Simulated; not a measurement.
# Mo: one candidate structure, part 2 of 3

Aim: relax Mo from this start, trigonal selenium type (P3_121, No. 152), and see where it ends.

DFT PBEsol, scalar-relativistic, plane waves, PAW.

## 4. A loose first relaxation (candidate A)

Contents of input.yaml:

```yaml
crystal:
  lattice:
    - [2.1895635605, 1.2641451111, 0.9216807946]
    - [-2.1895635605, 1.2641451111, 0.9216807946]
    - [0.0, -2.5282902221, 0.9216807946]
  atoms:
    - { symbol: Mo, position: [0.5, 0.5, 0.5] }
basis:
  ecutwfc: 420
kpoints:
  mp_grid: { grid: [9, 9, 9] }
hamiltonian:
  xc: pbesol
scf:
  occupations: { method: gaussian, width: 0.1 }
  lower_state_search: "off"
output:
  forces: true
  stress: true
  eigenvalues: true
relax:
  adjacent_minimum: "off"
  f_tol: 0.04
  max_steps: 70
  cell: { stress_tol: 0.4 }
```

The program printed:

```text
Warning: RAYON_NUM_THREADS=1 ignored (pool sized by the plan → 1); use --threads N
Engine: dft, aarch64-unknown-linux-gnu
Pseudopotentials: kind: paw
Pseudopotential: Mo, paw, valence charge 14, recommended cutoff 420 eV (normal), Mo.paw
Functional definition: PBEsol
  exchange = pbesol_x
  correlation = pbesol_c
Crystal: 1 atoms, lattice volume = 15.307 Å³
Basis set: ecut = 420 eV, 321 PW (Γ), exchange–correlation on 36×36×36 points (8 copies of the dense FFT grid, shifted against one another)
Bands: 11, of which v1, the nominal top of the filled ones, is band 7 counted from 1 (6 counted from 0)
Symmetry: 12 space group operations
Space group: R-3m (ITA 166), of the structure as read, at distance tolerance 2.5e-5 Å
k-points: 85 of 729
Non-local potential: Mo, projectors of the file, l = 0: 3, l = 1: 2, l = 2: 2, l = 3: 1
PAW form: soft (Blöchl's): semilocal exchange-correlation on the pseudo side does not see the compensation charge
PAW frozen core: Mo, regenerated for the run's functional, and the local potential with it (the file was generated under x = pbe(κ = 0.804, μ = 0.2195149727645171), c = pbe(β = 0.06672455060314922))
PAW one-centre angular grid: Mo, 590 points (default); XC on 64 Gauss nodes
Initial density: superposition of atomic densities (neutral atoms: chi_scale 0, normalization atom), corrected by the library's trained network
Initial wavefunctions: pseudopotential atomic-orbital guess
Functional: x = pbesol(κ = 0.804, μ = 0.12345679012345678), c = pbesol(β = 0.046)
SCF iter   1: F=—  HF=-4897.482719 eV  |F-HF|=—  |Δ(HF+E_count)|=         —  Δρ=7.13e-3  dr2=5.01e-3  ethr=1.77e-3  ⟨swp⟩=5.0  Hψ=5428  notcnv=0
preconditioner: auto → none  [metal: Δε(μ)=0.015 eV  Ē_g=8.536 eV  σ=0.100 eV  W_gap=0.08  n_scr=0 (ndim 8)  ℏωp=23.2 eV  f_vac=0.000  D(μ)=0.68/eV (n_scr^D=6)]
SCF iter   2: F=—  HF=-4897.481013 eV  |F-HF|=—  |Δ(HF+E_count)|=   1.71e-3  Δρ=2.79e-3  dr2=3.39e-4  ethr=3.58e-5  ⟨swp⟩=2.3  Hψ=1991  notcnv=0
SCF iter   3: F=—  HF=-4897.480961 eV  |F-HF|=—  |Δ(HF+E_count)|=   5.24e-5  Δρ=1.02e-3  dr2=4.37e-5  ethr=2.42e-6  ⟨swp⟩=1.0  Hψ=927  notcnv=0
SCF iter   4: F=—  HF=-4897.480954 eV  |F-HF|=—  |Δ(HF+E_count)|=   6.30e-6  Δρ=4.59e-5  dr2=1.01e-7  ethr=3.12e-7  ⟨swp⟩=1.0  Hψ=939  notcnv=0
iter 5 did not close the SCF: its close was put off for the readings that it lacked (scf_convergence_deferred on its scf_iter line)
SCF iter   5: F=-4897.480954 eV  HF=-4897.480954 eV  |F-HF|=2.89e-9  |Δ(HF+E_count)|=   6.75e-8  Δρ=7.56e-6  dr2=5.24e-9  ethr=7.20e-10  ⟨swp⟩=2.2  Hψ=1470  notcnv=0
SCF iter   6: F=-4897.480954 eV  HF=-4897.480954 eV  |F-HF|=2.09e-11  |Δ(HF+E_count)|=   1.20e-9  Δρ=1.21e-6  dr2=8.89e-11  ethr=3.74e-11  ⟨swp⟩=1.4  Hψ=2949  notcnv=0
SCF 1 converged in 6 iterations: F = -4897.480954 eV  dr2 = 8.89e-11
relax step   1: F+E_penalty+E_count = -4897.48095443 eV  Δ(F+E_penalty+E_count) = +0.000e0 eV  max|allowed force component| = 0.000e0 eV/Å  Δτ_max = 0.0000 Å  P = +0.247 GPa  Ω = 15.307 Å³  (6 SCF iters, dr2 threshold 1.00e-7 eV, accepted)
Crystal: 1 atoms, lattice volume = 15.276 Å³
Initial density: handed on by an earlier stage of this run
Initial wavefunctions: those handed on with the density
iter 1 solved again at ethr=1.06e-5 eV; its pass at ethr=3.10e-3 eV (dr2=1.48e-3 eV) is discarded
SCF iter   1: F=—  HF=-4897.487898 eV  |F-HF|=—  |Δ(HF+E_count)|=         —  Δρ=4.79e-3  dr2=1.58e-3  ethr=1.06e-5  ⟨swp⟩=2.2  Hψ=7206  notcnv=0
preconditioner: auto → none  [metal: Δε(μ)=0.033 eV  Ē_g=8.542 eV  σ=0.100 eV  W_gap=0.18  n_scr=0 (ndim 8)  ℏωp=23.3 eV  f_vac=0.000  D(μ)=0.70/eV (n_scr^D=12)]
SCF iter   2: F=—  HF=-4897.487562 eV  |F-HF|=—  |Δ(HF+E_count)|=   3.36e-4  Δρ=2.14e-3  dr2=2.30e-4  ethr=1.06e-5  ⟨swp⟩=1.0  Hψ=935  notcnv=0
SCF iter   3: F=—  HF=-4897.487535 eV  |F-HF|=—  |Δ(HF+E_count)|=   2.61e-5  Δρ=2.79e-4  dr2=3.47e-6  ethr=1.65e-6  ⟨swp⟩=1.0  Hψ=935  notcnv=0
SCF iter   4: F=—  HF=-4897.487532 eV  |F-HF|=—  |Δ(HF+E_count)|=   3.36e-6  Δρ=2.55e-5  dr2=4.93e-8  ethr=7.14e-10  ⟨swp⟩=3.4  Hψ=4060  notcnv=0
SCF iter   5: F=-4897.487532 eV  HF=-4897.487532 eV  |F-HF|=1.34e-9  |Δ(HF+E_count)|=   5.16e-9  Δρ=6.73e-6  dr2=3.09e-9  ethr=3.52e-10  ⟨swp⟩=2.2  Hψ=3278  notcnv=0
SCF 2 converged in 5 iterations: F = -4897.487532 eV  dr2 = 3.09e-9
relax step   2: F+E_penalty+E_count = -4897.48753208 eV  Δ(F+E_penalty+E_count) = -6.578e-3 eV  max|allowed force component| = 0.000e0 eV/Å  Δτ_max = 0.0000 Å  P = +0.621 GPa  Ω = 15.276 Å³  energy of the carried Pulay correction = +4.796e-6 eV  (5 SCF iters, dr2 threshold 1.00e-7 eV, accepted)
Crystal: 1 atoms, lattice volume = 15.364 Å³
iter 1 solved again at ethr=4.66e-7 eV; its pass at ethr=3.10e-3 eV (dr2=6.53e-5 eV) is discarded
SCF iter   1: F=—  HF=-4897.488006 eV  |F-HF|=—  |Δ(HF+E_count)|=         —  Δρ=1.15e-3  dr2=8.78e-5  ethr=4.66e-7  ⟨swp⟩=3.2  Hψ=7319  notcnv=0
preconditioner: auto → none  [insulator: Δε(μ)=0.234 eV  Ē_g=8.500 eV  σ=0.100 eV  W_gap=0.52  n_scr=0 (ndim 8)  ℏωp=23.2 eV  f_vac=0.000  D(μ)=0.73/eV (n_scr^D=12)  ε∞_Penn≈8.5]
SCF iter   2: F=—  HF=-4897.487989 eV  |F-HF|=—  |Δ(HF+E_count)|=   1.70e-5  Δρ=5.26e-4  dr2=1.41e-5  ethr=4.66e-7  ⟨swp⟩=1.0  Hψ=947  notcnv=0
SCF iter   3: F=—  HF=-4897.487988 eV  |F-HF|=—  |Δ(HF+E_count)|=   6.31e-7  Δρ=5.62e-5  dr2=1.53e-7  ethr=1.01e-7  ⟨swp⟩=1.0  Hψ=935  notcnv=0
SCF iter   4: F=-4897.487989 eV  HF=-4897.487989 eV  |F-HF|=1.72e-9  |Δ(HF+E_count)|=   6.11e-8  Δρ=8.25e-6  dr2=4.86e-9  ethr=7.14e-10  ⟨swp⟩=4.7  Hψ=3793  notcnv=0
SCF 3 converged in 4 iterations: F = -4897.487989 eV  dr2 = 4.86e-9
relax step   3: F+E_penalty+E_count = -4897.48798855 eV  Δ(F+E_penalty+E_count) = -4.565e-4 eV  max|allowed force component| = 0.000e0 eV/Å  Δτ_max = 0.0000 Å  P = -1.038 GPa  Ω = 15.364 Å³  energy of the carried Pulay correction = -1.089e-5 eV  (4 SCF iters, dr2 threshold 1.00e-7 eV, accepted)
Crystal: 1 atoms, lattice volume = 15.295 Å³
iter 1 solved again at ethr=7.13e-8 eV; its pass at ethr=3.10e-3 eV (dr2=9.98e-6 eV) is discarded
SCF iter   1: F=—  HF=-4897.488171 eV  |F-HF|=—  |Δ(HF+E_count)|=         —  Δρ=4.00e-4  dr2=1.03e-5  ethr=7.13e-8  ⟨swp⟩=3.2  Hψ=6985  notcnv=0
preconditioner: auto → none  [insulator: Δε(μ)=0.233 eV  Ē_g=8.539 eV  σ=0.100 eV  W_gap=0.50  n_scr=0 (ndim 8)  ℏωp=23.3 eV  f_vac=0.000  D(μ)=0.72/eV (n_scr^D=12)  ε∞_Penn≈8.4]
SCF iter   2: F=—  HF=-4897.488169 eV  |F-HF|=—  |Δ(HF+E_count)|=   2.26e-6  Δρ=1.90e-4  dr2=1.84e-6  ethr=7.13e-8  ⟨swp⟩=1.0  Hψ=935  notcnv=0
SCF iter   3: F=-4897.488169 eV  HF=-4897.488169 eV  |F-HF|=1.91e-8  |Δ(HF+E_count)|=   3.81e-7  Δρ=2.14e-5  dr2=4.41e-8  ethr=7.14e-10  ⟨swp⟩=3.1  Hψ=3480  notcnv=0
SCF 4 converged in 3 iterations: F = -4897.488169 eV  dr2 = 4.41e-8
relax step   4: F+E_penalty+E_count = -4897.48816887 eV  Δ(F+E_penalty+E_count) = -1.803e-4 eV  max|allowed force component| = 0.000e0 eV/Å  Δτ_max = 0.0000 Å  P = +0.247 GPa  Ω = 15.295 Å³  energy of the carried Pulay correction = +1.637e-6 eV  (3 SCF iters, dr2 threshold 1.00e-7 eV, accepted)
Basis set: ecut = 420 eV, 321 PW (Γ), exchange–correlation on 40×40×40 points (8 copies of the dense FFT grid, shifted against one another)
Initial wavefunctions: pseudopotential atomic-orbital guess (no wavefunctions were taken with the density)
iter 1 solved again at ethr=2.84e-8 eV; its pass at ethr=3.10e-3 eV (dr2=3.97e-6 eV) is discarded
SCF iter   1: F=—  HF=-4897.488169 eV  |F-HF|=—  |Δ(HF+E_count)|=         —  Δρ=7.75e-5  dr2=9.19e-8  ethr=2.84e-8  ⟨swp⟩=3.2  Hψ=8170  notcnv=0
preconditioner: auto → none  [insulator: Δε(μ)=0.234 eV  Ē_g=8.539 eV  σ=0.100 eV  W_gap=0.50  n_scr=0 (ndim 8)  ℏωp=23.3 eV  f_vac=0.000  D(μ)=0.72/eV (n_scr^D=12)  ε∞_Penn≈8.4]
SCF iter   2: F=—  HF=-4897.488168 eV  |F-HF|=—  |Δ(HF+E_count)|=   1.70e-7  Δρ=3.74e-5  dr2=1.24e-8  ethr=6.56e-10  ⟨swp⟩=2.9  Hψ=1521  notcnv=0
SCF iter   3: F=—  HF=-4897.488168 eV  |F-HF|=—  |Δ(HF+E_count)|=   1.89e-8  Δρ=9.83e-6  dr2=9.45e-10  ethr=8.89e-11  ⟨swp⟩=1.0  Hψ=935  notcnv=0
SCF iter   4: F=-4897.488168 eV  HF=-4897.488168 eV  |F-HF|=5.46e-12  |Δ(HF+E_count)|=   1.52e-9  Δρ=5.83e-7  dr2=8.03e-12  ethr=4.57e-12  ⟨swp⟩=4.2  Hψ=2886  notcnv=0
SCF 5 converged in 4 iterations: F = -4897.488168 eV  dr2 = 8.03e-12
relax step   5: F+E_penalty+E_count = -4897.48816840 eV  Δ(F+E_penalty+E_count) = +4.698e-7 eV  max|allowed force component| = 0.000e0 eV/Å  Δτ_max = 0.0000 Å  P = +0.245 GPa  Ω = 15.295 Å³  stress off target by 3.40e-1 GPa  SCF on the basis re-selected at this cell (its energy is not comparable with the rows above)  (4 SCF iters)
basis re-selected at this cell: Δ(F+E_penalty+E_count) = +4.698e-7 eV, ΔP = -0.002 GPa vs the last step (what re-selecting the basis moved, of the pressure what is left beyond the Pulay correction that the steps carried, after the strain that the cell walked since its last selection, with what the two solves' SCF thresholds leave and, on support functions, any second-order correction that the steps lacked; it is no measure of the basis error at this ecutwfc). The dense FFT grid was sized anew with the basis: this SCF ran on 20×20×20 points, the steps before it on 18×18×18, so part of this shift can come from that change (see relax.cell in the input reference). This SCF's stress stands 3.40e-1 GPa from its target on what of the cell is left free (relax.cell.stress_tol is 4.00e-1 GPa) and its largest allowed force component is 0.00e0 eV/Å (relax.f_tol is 4.00e-2 eV/Å): within both
SCF converged after 4 iterations
Free energy (F): -4897.488168 eV
Harris-Foulkes:  -4897.488168 eV  (|F-HF|=5.46e-12)
Internal energy: -4897.484550 eV  (E = F + TS)
E sigma→0 (E₀):  -4897.486359 eV
Entropy (-TS):   -0.003619 eV (-3.619 meV/atom)
Fermi energy:    21.452798 eV
--- Per-component energies (eV) ---
  E_band       = -49.187797
  E_kinetic    = 441.642161
  E_local      = -769.148914  (includes V_loc(G=0)·N_el)
  E_nonlocal   = 144.555212
  E_hartree    = 253.936769
  E_xc         = -182.745180
  E_vxc        = -228.924422  (∫ρ·V_xc dr)
  E_paw        = -3143.835316  (= ΣΔE_a)
  E_vpaw       = -145.185372  (= ΣTr[D̂ρ^β])
  E_aug_tail   = 0.000041  (compensation charges beyond the density's cutoff)
  E_ewald      = -1642.098623
  E_core_change = 0.209299  (= ΣΔE_core)
  E_smearing   = -0.003619  (= −TS)
  E_closure    = -0.000000  (closes the sum)
  Σ components = -4897.488168   (vs F -4897.488168, Δ=0.00e0)
--- Forces (eV/Å), atoms counted from 1 ---
  atom   1  Mo     0.00000000     0.00000000     0.00000000
  max |Σ_I F_I| component: 1.68e-29 eV/Å
--- Stress (GPa, compression-positive) ---
        0.340139      -0.000000      -0.000000
        0.000000       0.340139      -0.000000
       -0.000000      -0.000000       0.054609
  P = ⅓ Tr σ = 0.2450 GPa (2.450 kbar)
--- Band table (eV; the first three rows and the last of 85) ---
  k-point 0: bands = ["-39.7007", "-12.9303", "-12.9263", "-12.9263", "14.1670", "20.0879", "20.0879", "20.1089", "23.1903", "23.1903", "36.1973"]
  k-point 1: bands = ["-39.6676", "-13.1173", "-12.9854", "-12.9278", "14.7084", "19.7850", "20.0234", "20.6265", "22.8068", "23.2042", "36.5777"]
  k-point 2: bands = ["-39.5827", "-13.5787", "-13.1293", "-12.9319", "15.9145", "19.1017", "19.8304", "22.1086", "22.5943", "23.3101", "36.5798"]
  k-point 84: bands = ["-39.2194", "-13.9666", "-13.9337", "-13.9297", "16.0241", "16.1222", "24.8707", "24.8846", "25.3905", "29.9607", "31.7365"]
--- Relaxed structure (4 steps of the walk, 4 accepted, 1 SCFs on fresh bases) ---
  F+E_penalty+E_count = -4897.48816840 eV   max|allowed force component| = 0.000e0 eV/Å   (the final SCF, on the basis selected at the relaxed cell)
  cell:  # Å, volume = 15.2945 Å³
    - [2.2104848210507853, 1.276224006489592, 0.9035863843558175]
    - [-2.2104848210507853, 1.276224006489592, 0.9035863843558175]
    - [4.374379734556631e-33, -2.552448012930166, 0.903586384425051]
  atoms:
    - { symbol: Mo, position: [0.5000000000000001, 0.5000000000000001, 0.5000000000000001] }
```

Run time: 8.6 s. Hardware: 1 thread of an Arm CPU, shared host; peak memory 0.33 GiB.

Relaxation path:

| step | energy from step 1 (eV/cell) | largest force component (eV/Å) | pressure (GPa) | volume (Å³) |
| --- | --- | --- | --- | --- |
| 1 | 0.0000 | 0.0000 | 0.25 | 15.31 |
| 2 | -0.0066 | 0.0000 | 0.62 | 15.28 |
| 3 | -0.0070 | 0.0000 | -1.04 | 15.36 |
| 4 | -0.0072 | 0.0000 | 0.25 | 15.29 |
| 5 | -0.0072 | 0.0000 | 0.24 | 15.29 |

Step 1 is the start. Step 5 repeats the geometry before it on a plane-wave basis chosen anew for that cell, so its energy need not be comparable with the rows above.

Lengths and angles in the start's conventional setting:

|  | before | after | change |
| --- | --- | --- | --- |
| a (Å) | 4.379 | 4.421 | +1.0 % |
| b (Å) | 4.379 | 4.421 | +1.0 % |
| c (Å) | 2.765 | 2.711 | -2.0 % |
| volume (Å³/atom) | 15.31 | 15.29 | -0.1 % |
| shortest distance (Å) | 2.691 | 2.708 | +0.6 % |
| space group (0.01 Å) | R-3m | Im-3m | changed |

The run keeps the 12 symmetry operations of the start, so it could not have lowered the symmetry.

[end of part 2 of 3]
